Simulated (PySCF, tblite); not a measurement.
# C3H11AsGeO: geometry, infrared bands and NMR shifts

Aim: predict the infrared bands and NMR shifts of C3H11AsGeO (`C[C@H]([AsH2])C[O][GeH3]`).

Computed with tblite 0.8.0 and PySCF 2.14.0, with density-fitted response routines of our own, on a single molecule in the gas phase. Atoms count from 0, in the outputs and in this text.

## Step 1: The molecule as given

17 atoms, charge 0, multiplicity 1; geometry from: force field or distance geometry start.

Bonds of the start (Å): C0–C1 1.52, C1–As2 1.97, C1–C3 1.54, C3–O4 1.35, O4–Ge5 1.80, C0–H6 1.10, C0–H7 1.11, C0–H8 1.11, C1–H9 1.08, As2–H10 1.56, As2–H11 1.56, C3–H12 1.11, C3–H13 1.14, Ge5–H14 1.56, Ge5–H15 1.53, Ge5–H16 1.57.

## Step 2: Optimising the geometry with GFN2-xTB

Job settings and geometry (Å):

```
{"job": {"kind": "relax", "xc": "GFN2-xTB", "basis": "xTB"}, "charge": 0, "multiplicity": 1}
C     -1.477000     1.182200    -0.419500
C     -1.017800    -0.264600    -0.542900
As    -2.069300    -1.375700     0.690500
C      0.424900    -0.358000    -0.018200
O      1.294300     0.421800    -0.704900
Ge     2.929400     0.209100     0.006600
H     -2.444700     1.254200    -0.937200
H     -1.502900     1.517500     0.641400
H     -0.784900     1.869800    -0.938900
H     -0.995100    -0.616800    -1.564700
H     -2.391700    -0.658100     2.034800
H     -3.335800    -2.008700     0.032500
H      0.428400    -0.211600     1.085700
H      0.698100    -1.449500    -0.178500
H      2.887800    -0.769900     1.224000
H      3.946600    -0.316300    -1.001600
H      3.402800     1.586600     0.580600
```

Started as:

```console
> OMP_NUM_THREADS=1 python probes_run.py task.json out
```

The driver reads the jobs from task.json and runs them one after another.

What it wrote:

```text
step      E/eV     max force
  0    -553.14410    3.825
  1    -553.57488    2.939
  2    -553.99485    1.441
  3    -554.17868    1.313
  4    -554.30165    1.055
  5    -554.39154    0.913
  6    -554.45467    0.879
  7    -554.49706    0.627
  8    -554.51887    0.372
  9    -554.53316    0.331
 10    -554.54037    0.294
 11    -554.54955    0.302
 12    -554.55844    0.459
 13    -554.57226    0.568
 14    -554.59228    0.565
 15    -554.61757    0.470
 16    -554.64026    0.337
 17    -554.65519    0.253
 18    -554.66501    0.272
 19    -554.67570    0.246
 20    -554.68698    0.231
 21    -554.69733    0.231
 22    -554.70626    0.226
 23    -554.71457    0.204
 24    -554.72147    0.206
 25    -554.72621    0.175
 26    -554.72917    0.142
 27    -554.73138    0.115
 28    -554.73378    0.126
 29    -554.73683    0.146
 30    -554.74070    0.164
 31    -554.74535    0.179
 32    -554.75028    0.178
 33    -554.75461    0.179
 34    -554.75791    0.156
 35    -554.76060    0.139
 36    -554.76303    0.124
 37    -554.76495    0.115
 38    -554.76637    0.113
 39    -554.76738    0.075
 40    -554.76825    0.086
 41    -554.76910    0.070
 42    -554.76979    0.054
 43    -554.77025    0.043
 44    -554.77062    0.049
 45    -554.77105    0.054
 46    -554.77158    0.074
 47    -554.77218    0.064
 48    -554.77272    0.055
 49    -554.77315    0.045
 50    -554.77356    0.061
 51    -554.77414    0.086
 52    -554.77504    0.100
 53    -554.77614    0.101
 54    -554.77703    0.083
 55    -554.77783    0.082
 56    -554.77888    0.089
 57    -554.78014    0.131
 58    -554.78176    0.124
 59    -554.78355    0.101
 60    -554.78565    0.134
 61    -554.78829    0.146
 62    -554.79143    0.182
 63    -554.79320    0.230
 64    -554.77965    0.481
 65    -554.79668    0.107
 66    -554.79775    0.070
 67    -554.79944    0.117
 68    -554.80038    0.080
 69    -554.80168    0.073
 70    -554.80340    0.074
 71    -554.80441    0.065
 72    -554.80514    0.066
 73    -554.80590    0.062
 74    -554.80690    0.073
 75    -554.80782    0.074
 76    -554.80873    0.061
 77    -554.80938    0.052
 78    -554.80993    0.056
 79    -554.81064    0.069
 80    -554.81171    0.075
 81    -554.81308    0.071
 82    -554.81446    0.078
 83    -554.81557    0.075
 84    -554.81658    0.081
 85    -554.81786    0.088
 86    -554.81954    0.097
 87    -554.82126    0.134
 88    -554.82266    0.131
 89    -554.82389    0.092
 90    -554.82516    0.077
 91    -554.82666    0.070
 92    -554.82744    0.078
 93    -554.82816    0.078
 94    -554.82899    0.075
 95    -554.83057    0.105
 96    -554.83288    0.130
 97    -554.83535    0.123
 98    -554.83729    0.103
 99    -554.83866    0.093
100    -554.84012    0.094
101    -554.84255    0.108
102    -554.84421    0.107
103    -554.84554    0.090
104    -554.84679    0.088
105    -554.84803    0.111
106    -554.84934    0.085
107    -554.85031    0.081
108    -554.85106    0.078
109    -554.85168    0.065
110    -554.85259    0.065
111    -554.85302    0.078
112    -554.85371    0.082
113    -554.85409    0.047
114    -554.85439    0.044
115    -554.85467    0.045
116    -554.85505    0.048
117    -554.85559    0.061
118    -554.85627    0.068
119    -554.85700    0.063
120    -554.85768    0.042
121    -554.85819    0.049
122    -554.85860    0.058
123    -554.85904    0.061
124    -554.85949    0.055
125    -554.85994    0.042
126    -554.86033    0.052
127    -554.86065    0.039
128    -554.86089    0.035
129    -554.86105    0.029
130    -554.86116    0.023
131    -554.86124    0.020
132    -554.86131    0.020
133    -554.86137    0.018
134    -554.86144    0.021
135    -554.86151    0.023
136    -554.86159    0.023
137    -554.86165    0.017
138    -554.86168    0.013
139    -554.86171    0.011
140    -554.86174    0.011
141    -554.86177    0.012
142    -554.86180    0.016
143    -554.86182    0.013
144    -554.86184    0.010
145    -554.86187    0.011
146    -554.86190    0.013
147    -554.86194    0.016
148    -554.86199    0.020
149    -554.86207    0.022
150    -554.86216    0.022
151    -554.86225    0.019
152    -554.86235    0.022
153    -554.86248    0.025
154    -554.86265    0.042
155    -554.86287    0.056
156    -554.86312    0.055
157    -554.86341    0.042
158    -554.86375    0.051
159    -554.86408    0.045
160    -554.86449    0.050
161    -554.86487    0.050
162    -554.86534    0.074
163    -554.86582    0.076
164    -554.86637    0.046
165    -554.86657    0.055
166    -554.86706    0.044
167    -554.86732    0.045
168    -554.86784    0.046
169    -554.86818    0.043
170    -554.86855    0.040
171    -554.86881    0.039
172    -554.86895    0.042
173    -554.86919    0.034
174    -554.86935    0.037
175    -554.86958    0.034
176    -554.86986    0.039
177    -554.87019    0.041
178    -554.87047    0.040
179    -554.87069    0.036
180    -554.87081    0.037
181    -554.87099    0.023
182    -554.87111    0.024
183    -554.87124    0.026
184    -554.87129    0.026
185    -554.87138    0.016
186    -554.87144    0.016
187    -554.87149    0.019
188    -554.87152    0.013
189    -554.87154    0.014
190    -554.87156    0.015
191    -554.87159    0.018
192    -554.87162    0.019
193    -554.87164    0.019
194    -554.87168    0.017
195    -554.87175    0.023
196    -554.87183    0.023
197    -554.87194    0.026
198    -554.87182    0.058
199    -554.87211    0.026
200    -554.87219    0.022
201    -554.87071    0.143
202    -554.87231    0.010
```

Step by step: (not every step is listed) (the energy doesn't fall at every step)

| step | energy from step 0 (eV) | largest force (eV/Å) |
| --- | --- | --- |
| 0 | 0.0000 | 3.8252 |
| 1 | -0.4308 | 2.9390 |
| 2 | -0.8508 | 1.4413 |
| 3 | -1.0346 | 1.3133 |
| 4 | -1.1576 | 1.0546 |
| 5 | -1.2474 | 0.9131 |
| 6 | -1.3106 | 0.8794 |
| 7 | -1.3530 | 0.6266 |
| 8 | -1.3748 | 0.3721 |
| 26 | -1.5851 | 0.1424 |
| 44 | -1.6265 | 0.0489 |
| 62 | -1.6473 | 0.1819 |
| 80 | -1.6676 | 0.0749 |
| 98 | -1.6932 | 0.1028 |
| 116 | -1.7110 | 0.0480 |
| 134 | -1.7173 | 0.0208 |
| 152 | -1.7183 | 0.0224 |
| 170 | -1.7245 | 0.0395 |
| 188 | -1.7274 | 0.0128 |
| 197 | -1.7278 | 0.0265 |
| 198 | -1.7277 | 0.0584 |
| 199 | -1.7280 | 0.0259 |
| 200 | -1.7281 | 0.0222 |
| 201 | -1.7266 | 0.1427 |
| 202 | -1.7282 | 0.0096 |

Close pairs (by a distance rule), those that changed most:

| bond | before (Å) | after (Å) | change (Å) |
| --- | --- | --- | --- |
| Ge5–H16 | 1.566 | 1.506 | -0.059 |
| Ge5–H14 | 1.563 | 1.505 | -0.058 |
| As2–H11 | 1.561 | 1.504 | -0.057 |
| C3–O4 | 1.355 | 1.409 | +0.054 |
| As2–H10 | 1.558 | 1.505 | -0.052 |
| O4–Ge5 | 1.796 | 1.745 | -0.051 |
| Ge5–H15 | 1.526 | 1.486 | -0.039 |
| C3–H13 | 1.137 | 1.102 | -0.035 |

The end geometry stands in the next job.

## Step 3: Infrared spectrum with GFN2-xTB

Job settings and geometry (Å):

```
{"job": {"kind": "ir", "xc": "GFN2-xTB", "basis": "xTB"}, "charge": 0, "multiplicity": 1}
C     -1.021303     1.013592    -0.356402
C     -0.940105    -0.502405    -0.438660
As    -2.438304    -1.419941     0.509478
C      0.360821    -1.041708     0.144533
O      1.500553    -0.613844    -0.564991
Ge     2.677893     0.568221    -0.055000
H     -1.970356     1.368486    -0.760261
H     -0.940152     1.343613     0.680993
H     -0.215713     1.473580    -0.930984
H     -0.981821    -0.803504    -1.492814
H     -2.301983    -0.592731     1.759920
H     -3.480588    -0.452165     0.019702
H      0.422744    -0.760338     1.206359
H      0.345569    -2.141914     0.092851
H      3.211415     0.191865     1.301233
H      3.675083     0.428621    -1.148515
H      2.089252     1.952603     0.022648
```

What it wrote:

```text
mode    cm-1     km/mol
  1     -28.9      0.28
  2      46.8      0.25
  3      84.9      0.58
  4     124.0      0.37
  5     146.4      0.90
  6     220.2      1.16
  7     239.3      0.63
  8     273.8      3.87
  9     299.8      7.83
 10     395.2      1.65
 11     507.9    161.17
 12     573.7     76.96
 13     605.1    103.66
 14     632.0     29.60
 15     733.8     30.05
 16     748.3    120.85
 17     759.6    219.73
 18     786.5    177.13
 19     838.4    165.40
 20     904.0      0.58
 21     926.4      8.01
 22    1013.7    106.33
 23    1018.3     39.14
 24    1056.4    192.31
 25    1122.9      2.48
 26    1134.1      5.84
 27    1191.0      1.75
 28    1255.0      4.37
 29    1310.9      0.11
 30    1349.1      9.38
 31    1403.7      4.88
 32    1470.2      1.51
 33    1481.8      1.17
 34    1494.3     12.08
 35    1905.6    732.10
 36    1914.4    175.70
 37    1918.3    561.39
 38    1969.0    583.78
 39    2106.1    401.18
 40    2832.4     59.00
 41    2856.1     75.58
 42    2897.4     54.64
 43    2978.3     53.97
 44    2981.5     58.25
 45    2992.8     19.34
```

Which atoms move in the most intense modes:

| cm⁻¹ | km/mol | atoms |
| --- | --- | --- |
| 760 | 219.7 | H15 36 %, H14 31 %, H16 18 % |
| 786 | 177.1 | H15 59 %, H16 26 %, H14 14 % |
| 1056 | 192.3 | C3 45 %, O4 42 % |
| 1906 | 732.1 | H10 81 %, H11 16 % |
| 1914 | 175.7 | H16 54 %, H14 35 % |
| 1918 | 561.4 | H11 78 %, H10 18 % |
| 1969 | 583.8 | H14 58 %, H16 40 % |
| 2106 | 401.2 | H15 93 % |

## Step 4: Shielding tensors: PBE0/pcSseg-1

Settings changed since step 3:

```diff
@@ -1,2 +1,2 @@
-{"job": {"kind": "ir", "xc": "GFN2-xTB", "basis": "xTB"}, "charge": 0, "multiplicity": 1}
+{"job": {"kind": "nmr", "xc": "PBE0", "basis": "pcSseg-1"}, "charge": 0, "multiplicity": 1}
 C     -1.021303     1.013592    -0.356402
```

Method: GIAO PBE0/pcSseg-1 NMR shielding, non-relativistic, gas phase.

What it wrote:

```text
coarse grid: 62664 points
cycle   1  E = -4507.6337992674  dE = -1.011e+00  |g| = 1.281e+00  |ddm| = 3.731e+00
cycle   2  E = -4507.3782528937  dE =  2.555e-01  |g| = 1.633e+00  |ddm| = 1.907e+00
cycle   3  E = -4507.7553727170  dE = -3.771e-01  |g| = 3.738e-01  |ddm| = 1.596e+00
cycle   4  E = -4507.7799474276  dE = -2.457e-02  |g| = 8.541e-02  |ddm| = 3.188e-01
cycle   5  E = -4507.7806910991  dE = -7.437e-04  |g| = 1.945e-02  |ddm| = 6.993e-02
cycle   6  E = -4507.7807485131  dE = -5.741e-05  |g| = 6.591e-03  |ddm| = 1.996e-02
cycle   7  E = -4507.7807586877  dE = -1.017e-05  |g| = 1.831e-03  |ddm| = 7.170e-03
cycle   8  E = -4507.7807593390  dE = -6.512e-07  |g| = 2.463e-04  |ddm| = 1.632e-03
final grid: 130040 points
cycle   9  E = -4507.7808300867  dE = -6.995e-08  |g| = 3.356e-04  |ddm| = 1.586e-03
cycle  10  E = -4507.7808300629  dE =  2.381e-08  |g| = 4.901e-04  |ddm| = 6.283e-04
cycle  11  E = -4507.7808301054  dE = -4.255e-08  |g| = 5.832e-05  |ddm| = 4.017e-04
cycle  12  E = -4507.7808301059  dE = -5.020e-10  |g| = 8.805e-06  |ddm| = 4.180e-05
converged SCF energy = -4507.7808301059

GIAO shielding tensors (ppm)
atom      isotropic    diamagn.    paramagn.     s11        s22        s33       span
  0 C      158.013     248.629     -90.616    144.732    148.796    180.512     35.779
  1 C      149.561     247.796     -98.235    134.040    150.020    164.623     30.583
  2 As    1618.496    2875.223   -1256.728   1425.584   1479.622   1950.282    524.698
  3 C      110.888     243.944    -133.056     78.984    101.603    152.078     73.094
  4 O      326.326     403.079     -76.753    259.471    346.497    373.011    113.540
  5 Ge    1394.476    2756.270   -1361.794   1259.417   1279.768   1644.243    384.826
  6 H       30.025      31.136      -1.111     24.888     28.932     36.256     11.368
  7 H       30.802      32.112      -1.310     27.410     29.692     35.304      7.893
  8 H       29.583      32.014      -2.432     23.833     28.932     35.983     12.149
  9 H       29.634      31.711      -2.077     25.789     28.740     34.372      8.583
 10 H       29.068      29.649      -0.581     22.408     26.142     38.653     16.245
 11 H       28.731      29.536      -0.805     21.812     25.001     39.381     17.569
 12 H       28.603      32.133      -3.529     22.170     29.437     34.202     12.032
 13 H       27.164      29.801      -2.637     20.116     29.985     31.391     11.275
 14 H       26.799      28.627      -1.828     20.268     22.552     37.577     17.310
 15 H       26.978      28.676      -1.698     19.750     22.514     38.669     18.920
 16 H       26.666      29.382      -2.717     19.079     24.533     36.385     17.305
```

It took 2.4 min on 1 thread of Intel Xeon at 2.50GHz, shared host; peak memory 0.98 GiB.

The references, computed at this level on geometries of the same kind, shield at (ppm): ¹H TMS 31.72, ¹³C TMS 186.9, ¹⁷O H2O 336.1, ⁷³Ge GeMe4 1331, ⁷⁵As AsH3 1989. Their shielding less the atom's gives the shift. The references are single molecules in the gas phase, so shifts against H2O, NH3, PH3, H3PO4 or CFCl3 are not on the usual liquid scales and can be off by tens of ppm. Shifts against hydride references such as AlH4− lie on their own scale. Atoms listed in one row are averaged.

| atoms | environment | σ (ppm) | δ (ppm) |
| --- | --- | --- | --- |
| C3 | sp3 CH2 bonded to O | 110.9 | 76.0 |
| C1 | sp3 CH bonded to As | 149.6 | 37.4 |
| C0 | methyl carbon | 158.0 | 28.9 |
| H14, H15, H16 | hydrogen on a germanium bonded to O | 26.81 | 4.90 |
| H13 | hydrogen on an sp3 CH2 bonded to O | 27.16 | 4.55 |
| H12 | hydrogen on an sp3 CH2 bonded to O | 28.60 | 3.11 |
| H10, H11 | hydrogen on an arsenic bonded to C | 28.90 | 2.82 |
| H9 | hydrogen on an sp3 CH bonded to As | 29.63 | 2.08 |
| H6, H7, H8 | hydrogen on a methyl carbon | 30.14 | 1.58 |
| As2 | arsenic bonded to C, 2 H | 1618 | 370 |
| O4 | oxygen bonded to C, Ge | 326.3 | 9.8 |
| Ge5 | germanium bonded to O, 3 H | 1394 | -64 |

The run also stored atomic charges by several schemes (e):

| atoms | Mulliken | IAO | Hirshfeld | ESP fit |
| --- | --- | --- | --- | --- |
| C0 | -0.21 | -0.41 | -0.13 | -0.59 |
| C1 | -0.48 | -0.27 | -0.07 | 0.15 |
| As2 | 0.01 | 0.19 | 0.13 | -0.27 |
| C3 | 0.18 | -0.04 | -0.01 | -0.09 |
| O4 | -0.73 | -0.62 | -0.24 | -0.42 |
| Ge5 | 0.52 | 0.74 | 0.39 | 0.47 |

Mayer bond orders: C0–C1 1.00, C1–As2 0.98, C1–C3 0.98, C3–O4 0.90, O4–Ge5 0.82.

## Step 5: Summary of results

| quantity | value |
| --- | --- |
| strongest single infrared mode (GFN2-xTB) | 1906 cm⁻¹, 732 km/mol |
| zero-point energy (GFN2-xTB) | 76.5 kcal/mol |
| ¹³C shifts against TMS (PBE0/pcSseg-1) | 76.0, 37.4, 28.9 ppm |
| ¹H shifts against TMS (PBE0/pcSseg-1, means over atoms taken as alike) | 4.90, 4.55, 3.11, 2.82, 2.08, 1.58 ppm |
| ⁷⁵As shifts against AsH3 (PBE0/pcSseg-1) | 370 ppm |
| ¹⁷O shifts against H2O (PBE0/pcSseg-1) | 9.8 ppm |
| ⁷³Ge shifts against GeMe4 (PBE0/pcSseg-1) | -64 ppm |

In words: Relaxing lowered the energy by 1.728 eV in 202 steps; the close pair that moved most is Ge5–H16, from 1.566 to 1.506 Å. The lowest mode is imaginary (29i cm⁻¹), so the xTB geometry is not a minimum. The strongest single mode, at 1906 cm⁻¹, moves mainly H10. Unscaled tight-binding wavenumbers are off by several per cent, some by more. Its intensities can rank the bands wrongly. The most deshielded carbon is C3 (sp3 CH2 bonded to O), at 76.0 ppm: deshielded by the electronegative neighbour. At PBE0/pcSseg-1: Shielding is most anisotropic at As2 (span 525 ppm, paramagnetic term -1257 ppm). Spin-orbit coupling is left out, which matters for shieldings and couplings at and beside the heavy atoms.
